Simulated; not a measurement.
# Co3N: a trial structure relaxed, part 2 of 2

Where does Co3N go from the start given, Li3N type (P6/mmm, No. 191)?

DFT PBE, scalar-relativistic, plane waves, PAW. Earlier steps stand in the parts before.

**4. The relaxation**

input.yaml reads:

```yaml
crystal:
  lattice:
    - [3.8284259368, 0.0, 0.0]
    - [-1.9142129684, 3.3155141178, 0.0]
    - [0.0, 0.0, 3.5732587921]
  atoms:
    - { symbol: Co, position: [0.0, 0.0, 0.5], spin: 1.84 }
    - { symbol: Co, position: [0.3333333333, 0.6666666667, 0.0], spin: 1.84 }
    - { symbol: Co, position: [0.6666666667, 0.3333333333, 0.0], spin: 1.84 }
    - { symbol: "N", position: [0.0, 0.0, 0.0], spin: 0.15 }
basis:
  ecutwfc: 420
kpoints:
  mp_grid: { grid: [12, 12, 14] }
hamiltonian:
  xc: pbe
scf:
  occupations: { method: gaussian, width: 0.1 }
output:
  forces: true
  stress: true
  eigenvalues: true
  populations: true
magnetization:
  spin_polarized: true
relax:
  adjacent_minimum: "off"
  f_tol: 0.01
  max_steps: 80
  cell: { stress_tol: 0.05 }
```

Launch:

```console
> dft run input.yaml --threads 1 --pin off --max-ram 2560MiB --backend cpu --events-out ev --progress --plain --runs-dir out
```

Output, cut to the lines that bear on the results:

```text
Warning: RAYON_NUM_THREADS=1 ignored (pool sized by the plan → 1); use --threads N
[...]
Pseudopotentials: kind: paw
Pseudopotential: Co, paw, valence charge 17, recommended cutoff 420 eV (normal), Co.paw
Pseudopotential: N, paw, valence charge 5, recommended cutoff 420 eV (normal), N.paw
Functional definition: PBE
[...]
Crystal: 4 atoms, lattice volume = 45.356 Å³
Basis set: ecut = 420 eV, 887 PW (Γ), exchange–correlation on 54×54×48 points (8 copies of the dense FFT grid, shifted against one another)
Bands: 38, of which v1, the nominal top of the filled ones, is band 28 counted from 1 (27 counted from 0)
Symmetry: 24 space group operations
Space group: P6/mmm (ITA 191), of the structure as read, at distance tolerance 3.6e-5 Å
Magnetic group: BNS 191.233 (UNI 1463), of the structure as read, at distance tolerance 3.6e-5 Å
k-points: 152 of 2016
[...]
Starting moments: Σ|m| = 5.67 μB on 4 of 4 sites
[...]
  P = ⅓ Tr σ = 0.0011 GPa (0.011 kbar)
--- Band table (eV; the first three rows and the last of 304) ---
[...]
--- Relaxed structure (3 steps of the walk, 3 accepted, 1 SCFs on fresh bases) ---
  F+E_penalty+E_count = -15759.83047276 eV   max|allowed force component| = 3.759e-17 eV/Å   (the final SCF, on the basis selected at the relaxed cell)
  cell:  # Å, volume = 45.3436 Å³
    - [3.8313951698113407, 0.0, 0.0]
    - [-1.9156975849056703, 3.318085548993614, 0.0]
    - [0.0, 0.0, 3.5667402542460658]
  atoms:
    - { symbol: Co, position: [4.919053295014532e-36, 1.0362127965527578e-35, 0.5] }
    - { symbol: Co, position: [0.33333333333333337, 0.6666666666666669, 0.0] }
    - { symbol: Co, position: [0.6666666666666667, 0.33333333333333337, 0.0] }
    - { symbol: N, position: [3.9571174647933786e-36, -2.0421712048849973e-36, 0.0] }
--- Löwdin populations: 4 sites ---
  site symbol       q [e]    m [muB]
     0     Co     16.5442     1.5343
     1     Co     16.4807     1.8020
     2     Co     16.4807     1.8020
     3      N      5.9565     0.2320
  spilling = 0.009602 (of n_electrons = 56.000000)
```

Wall time 2.8 min (1 thread of Arm Neoverse V1, shared host); peak memory 0.64 GiB.

The steps of the relaxation:

```csv
step,energy from step 1 (eV/cell),largest force component (eV/Å),pressure (GPa),volume (Å³)
1,0.0000,0.0000,-0.11,45.36
2,-0.0001,0.0000,-0.05,45.35
3,-0.0003,0.0000,0.00,45.34
4,-0.0002,0.0000,0.00,45.34
```

Step 1 is the start. Step 4 repeats the geometry before it on a plane-wave basis chosen anew for that cell, so its energy need not be comparable with the rows above.

|  | before | after | change |
| --- | --- | --- | --- |
| a (Å) | 3.828 | 3.831 | +0.1 % |
| b (Å) | 3.828 | 3.831 | +0.1 % |
| c (Å) | 3.573 | 3.567 | -0.2 % |
| volume (Å³/atom) | 11.34 | 11.34 | 0.0 % |
| shortest distance (Å) | 1.787 | 1.783 | -0.2 % |
| space group (0.01 Å) | P6/mmm | P6/mmm | same |

Forces and stress were held to the start's 24 operations: a distortion of lower symmetry was not tested.

Per atom:

| atom | moment in the atom's sphere (μB) | Löwdin electrons |
| --- | --- | --- |
| Co1 | 1.41 | 16.54 |
| Co2 | 1.80 | 16.48 |
| Co3 | 1.80 | 16.48 |
| N4 | 0.13 | 5.96 |

The Löwdin counts miss 0.54 of the 56 electrons, which the atomic orbitals do not span, so they are no charges.

**5. Results**

The summary covers parts 1 to 2. Changes of volume or cell count from the first structure of part 1.

Formation energies count from the elements, computed with the same settings in runs not shown here.

```
                          quantity                                                                       value
                              cell  a = 3.831 Å, b = 3.831 Å, c = 3.567 Å, α = 90.00°, β = 90.00°, γ = 120.00°
                       space group                                                            P6/mmm (No. 191)
                            volume                                                               11.34 Å³/atom
                   gap on the mesh                                                                none (metal)
formation energy from the elements                                                              +0.664 eV/atom
                    largest moment                                                                     1.80 μB
```

What this shows: The space group stayed P6/mmm, and from the first guess the volume went from 9.78 to 11.34 Å³/atom. The formation energy of +0.66 eV/atom is positive, so the elements lie lower than this structure; another structure of the compound can lie lower.
